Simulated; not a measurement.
**Zr4NbP4: one candidate of a structure search**

Aim: relax a trial structure of Zr4NbP4 and see where it ends.

Program: an electronic-structure code. Level of theory: DFT PBE, scalar-relativistic, plane waves, PAW. These are calculated values, not measurements.

### 1 Starting point

Symmetry: P-3m1, No. 164, trigonal system. The conventional cell has a = 5.038 Å, b = 5.038 Å, c = 7.374 Å, α = 90.00°, β = 90.00°, γ = 120.00°. Around Zr (site symmetry 2/m) lie 6 Zr at 2.52 Å and 2 P at 2.66 Å. Zr (site symmetry -3m) has 2 P at 1.99 Å in its first shell of neighbours. Around Nb (site symmetry -3m) lie 2 P at 1.70 Å. Around P (site symmetry 3m) lie 3 Zr at 2.66 Å. P (site symmetry 3m) has 1 Nb at 1.70 Å and 1 Zr at 1.99 Å in its first shell of neighbours.

As a file:

```cif
data_structure
_symmetry_space_group_name_H-M 'P 1'
_symmetry_Int_Tables_number 1
_cell_length_a 5.0379
_cell_length_b 5.0379
_cell_length_c 7.3736
_cell_angle_alpha 90.000
_cell_angle_beta 90.000
_cell_angle_gamma 120.000
_cell_volume 162.07
loop_
_atom_site_label
_atom_site_type_symbol
_atom_site_fract_x
_atom_site_fract_y
_atom_site_fract_z
_atom_site_occupancy
Zr1 Zr 0.50000 0.00000 0.50000 1
Zr2 Zr 0.00000 0.50000 0.50000 1
Zr3 Zr 0.50000 0.50000 0.50000 1
Zr4 Zr 0.00000 0.00000 0.50000 1
Nb1 Nb 0.00000 0.00000 0.00000 1
P1 P 0.33333 0.66667 0.19775 1
P2 P 0.66667 0.33333 0.80225 1
P3 P 0.00000 0.00000 0.23059 1
P4 P 0.00000 0.00000 0.76941 1
```

The cell is invented: random cell by space group and Wyckoff sites (P-3m1, No. 164). The dimensions are guesses.

### 2 A first look at the guess

input.yaml reads:

```yaml
crystal:
  lattice:
    - [5.03787613, 0.0, 0.0]
    - [-2.51893807, 4.36292871, 0.0]
    - [0.0, 0.0, 7.3736457]
  atoms:
    - { symbol: Zr, position: [0.5, 0.0, 0.5] }
    - { symbol: Zr, position: [0.0, 0.5, 0.5] }
    - { symbol: Zr, position: [0.5, 0.5, 0.5] }
    - { symbol: Zr, position: [0.0, 0.0, 0.5] }
    - { symbol: Nb, position: [0.0, 0.0, 0.0] }
    - { symbol: P, position: [0.33333333, 0.66666667, 0.19775229] }
    - { symbol: P, position: [0.66666667, 0.33333333, 0.80224771] }
    - { symbol: P, position: [0.0, 0.0, 0.23058942] }
    - { symbol: P, position: [0.0, 0.0, 0.76941058] }
basis:
  ecutwfc: 420
kpoints:
  mp_grid: { grid: [6, 6, 4] }
hamiltonian:
  xc: pbe
scf:
  occupations: { method: gaussian, width: 0.1 }
  lower_state_search: "off"
output:
  forces: true
  stress: true
  eigenvalues: true
```

Command:

```sh
dft run input.yaml --threads 1 --pin off --max-ram 2560MiB --backend cpu --events-out ev --progress --plain --runs-dir out
```

The program printed (excerpt; [...] marks lines left out):

```text
[...]
SCF converged after 8 iterations
Free energy (F): -24281.128228 eV
[...]
E sigma→0 (E₀):  -24281.109896 eV
Entropy (-TS):   -0.036664 eV (-4.074 meV/atom)
Fermi energy:    13.362461 eV
[...]
--- Forces (eV/Å), atoms counted from 1 ---
  atom   1  Zr     0.00000000     0.00000000     0.00000000
  atom   2  Zr     0.00000000     0.00000000     0.00000000
  atom   3  Zr     0.00000000     0.00000000    -0.00000000
  atom   4  Zr     0.00000000     0.00000000     0.00000000
  atom   5  Nb    -0.00000000     0.00000000     0.00000000
  atom   6  P     -0.00000000    -0.00000000    -2.43203850
  atom   7  P      0.00000000     0.00000000     2.43203850
  atom   8  P     -0.00000000    -0.00000000    15.18635596
[...]
--- Stress (GPa, compression-positive) ---
       38.017598      -0.000000      -0.000000
       -0.000000      38.017598      -0.000000
       -0.000000      -0.000000     133.402849
  P = ⅓ Tr σ = 69.8127 GPa (698.127 kbar)
--- Band table (eV; the first three rows and the last of 24) ---
[...]
```

It took 7.9 s on 1 thread of Intel Xeon 6975P-C (Granite Rapids), shared host; peak memory 0.53 GiB.

From the probe: pressure 69.8 GPa, largest force 15.19 eV/Å, gap on this mesh none (metal). A guess like this is first relaxed loosely on the coarse mesh.

(Part 1 of 4 ends here.)
